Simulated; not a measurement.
# Strontium, diamond: r²SCAN0 at the r²SCAN geometry

How do the levels change when part of the exchange is made exact, and what does it cost? Spin polarisation is left out. The cell comes from an earlier r²SCAN relaxation. Exact exchange is dear, so the k-mesh is coarse, and r²SCAN is run on the same mesh for comparison.

Method: DFT, plane waves (500 eV) with PBE-made PAW files, scalar-relativistic; functionals as named at each step.

### 1 The system as given

It takes space group Fd-3m (No. 227, cubic). Conventional cell: a = 9.668 Å, b = 9.668 Å, c = 9.668 Å, α = 90.00°, β = 90.00°, γ = 90.00°. Sr (site symmetry -43m) has 4 Sr at 4.19 Å as nearest neighbours.

Coordinates:

```
CELL_PARAMETERS angstrom
0.00000 4.83380 4.83380
4.83380 0.00000 4.83380
4.83380 4.83380 0.00000
ATOMIC_POSITIONS crystal
Sr 0.12500 0.12500 0.12500
Sr 0.87500 0.87500 0.87500
```

### 2 r²SCAN, coarse mesh

The run with r²SCAN.

Contents of input.yaml:

```yaml
crystal:
  lattice:
    - [0.0, 4.833796621, 4.833796621]
    - [4.833796621, 0.0, 4.833796621]
    - [4.833796621, 4.833796621, 0.0]
  atoms:
    - { symbol: Sr, position: [0.125, 0.125, 0.125] }
    - { symbol: Sr, position: [0.875, 0.875, 0.875] }
hamiltonian:
  xc: r2scan
  pseudopotentials:
    kind: paw
    paw:
      Sr: "pseudopotentials/Sr.paw"
basis:
  ecutwfc: 500
  fft_grid_basis: typed
kpoints:
  mp_grid: { grid: [3, 3, 3], shift: [0, 0, 0] }
magnetization:
  spin_polarized: false
scf:
  occupations: { method: fermi_dirac, width: 0.1 }
```

The run is started by

```console
dft run input.yaml --threads 4 --pin off --max-ram 8192MiB --backend cpu --events-out ev --progress --plain --runs-dir out
```

Log:

```text
Warning: RAYON_NUM_THREADS=4 ignored (pool sized by the plan → 4); use --threads N
Engine: dft, aarch64-unknown-linux-gnu
Pseudopotentials: kind: paw
Pseudopotential: Sr, paw, valence charge 10, recommended cutoff 500 eV (meta_gga), <dir>
Functional definition: r2SCAN
  parameter k0 = 0.174
  parameter k1 = 0.065
  parameter a1 = 4.9479
  exchange = r2scan_x(k0 = k0, k1 = k1, a1 = a1)
  correlation = r2scan_c
Crystal: 2 atoms, lattice volume = 225.889 Å³
Basis set: ecut = 500 eV, 5769 PW (Γ), exchange–correlation on 200×200×200 points (64 copies of the dense FFT grid, shifted against one another)
Bands: 14, of which v1, the nominal top of the filled ones, is band 10 counted from 1 (9 counted from 0)
Symmetry: 48 space group operations
Space group: Fd-3m (ITA 227), of the structure as read, at distance tolerance 6.1e-5 Å
k-points: 4 of 27
Non-local potential: Sr, projectors of the file, l = 0: 3, l = 1: 2, l = 2: 2
PAW form: soft (Blöchl's): semilocal exchange-correlation on the pseudo side does not see the compensation charge
PAW frozen core: Sr, regenerated for the run's functional (the file was generated under x = pbe(κ = 0.804, μ = 0.2195149727645171), c = pbe(β = 0.06672455060314922))
PAW one-centre angular grid: Sr, 302 points (default); XC on 160 Gauss nodes
Initial density: superposition of atomic densities (neutral atoms: chi_scale 0, normalization atom), corrected by the library's trained network
Initial wavefunctions: pseudopotential atomic-orbital guess
Functional: x = r2scan, c = r2scan; τ floored in thin density (d = 2e-4 eV/Å³)
SCF iter   1: F=—  HF=-7108.165594 eV  |F-HF|=—  |Δ(HF+E_count)|=         —  Δρ=2.30e-3  dr2=4.96e-2  dr2_τ=1.49e-3  ethr=1.77e-3  ⟨swp⟩=7.8  Hψ=415  notcnv=0
preconditioner: auto → LDOS  [metal: Δε(μ)=0.030 eV  Ē_g=1.892 eV  σ=0.100 eV  W_gap=0.07  n_scr=14 (ndim 8)  ℏωp=4.9 eV  f_vac=0.084  D(μ)=4.21/eV (n_scr^D=14)  β→1.0]
SCF iter   2: F=—  HF=-7108.189939 eV  |F-HF|=—  |Δ(HF+E_count)|=   2.43e-2  Δρ=1.19e-3  dr2=9.26e-3  dr2_τ=4.37e-4  ethr=2.48e-4  ⟨swp⟩=3.5  Hψ=153  notcnv=0
SCF iter   3: F=—  HF=-7108.193446 eV  |F-HF|=—  |Δ(HF+E_count)|=   3.51e-3  Δρ=7.48e-4  dr2=2.64e-3  dr2_τ=3.34e-4  ethr=4.63e-5  ⟨swp⟩=3.0  Hψ=108  notcnv=0
SCF iter   4: F=—  HF=-7108.193396 eV  |F-HF|=—  |Δ(HF+E_count)|=   5.01e-5  Δρ=1.81e-4  dr2=1.20e-4  dr2_τ=5.44e-6  ethr=1.32e-5  ⟨swp⟩=3.0  Hψ=106  notcnv=0
SCF iter   5: F=—  HF=-7108.193531 eV  |F-HF|=—  |Δ(HF+E_count)|=   1.35e-4  Δρ=2.85e-5  dr2=2.33e-6  dr2_τ=4.44e-7  ethr=6.00e-7  ⟨swp⟩=2.8  Hψ=102  notcnv=0
SCF iter   6: F=—  HF=-7108.193500 eV  |F-HF|=—  |Δ(HF+E_count)|=   3.19e-5  Δρ=5.98e-6  dr2=9.12e-8  dr2_τ=1.22e-8  ethr=5.00e-10  ⟨swp⟩=1.2  Hψ=192  notcnv=0
SCF iter   7: F=-7108.193500 eV  HF=-7108.193500 eV  |F-HF|=2.69e-9  |Δ(HF+E_count)|=   2.18e-7  Δρ=7.23e-7  dr2=3.65e-9  dr2_τ=2.72e-11  ethr=4.56e-10  ⟨swp⟩=1.0  Hψ=171  notcnv=0
SCF 1 converged in 7 iterations: F = -7108.193500 eV  dr2 = 3.65e-9
SCF converged after 7 iterations
Free energy (F): -7108.193500 eV
Harris-Foulkes:  -7108.193500 eV  (|F-HF|=2.69e-9)
Internal energy: -7108.070484 eV  (E = F + TS)
E sigma→0 (E₀):  -7108.131992 eV
Entropy (-TS):   -0.123015 eV (-61.508 meV/atom)
Fermi energy:    1.254748 eV
--- Per-component energies (eV) ---
  E_band       = -378.408997
  E_kinetic    = 478.039633
  E_local      = -2024.644063  (includes V_loc(G=0)·N_el)
  E_nonlocal   = 405.885912
  E_hartree    = 585.324069
  E_xc         = -318.434600
  E_vxc        = -343.428355  (∫ρ·V_xc dr)
  E_paw        = -5431.598869  (= ΣΔE_a)
  E_vpaw       = -83.667957  (= ΣTr[D̂ρ^β])
  E_aug_tail   = -0.000001  (compensation charges beyond the density's cutoff)
  E_vtau       = 18.759490  (kinetic-family band-sum trace: ∫τ·v_τ [+ j·A + Jᵃ·Aᵃ] dr)
  E_ewald      = -802.350494
  E_core_change = -0.292073  (= ΣΔE_core)
  E_smearing   = -0.123015  (= −TS)
  E_closure    = 0.000000  (closes the sum)
  Σ components = -7108.193500   (vs F -7108.193500, Δ=0.00e0)
```

It took 2.1 s on 4 threads of Arm Neoverse V1, shared host; peak memory 0.74 GiB.

[end of part 1 of 2]
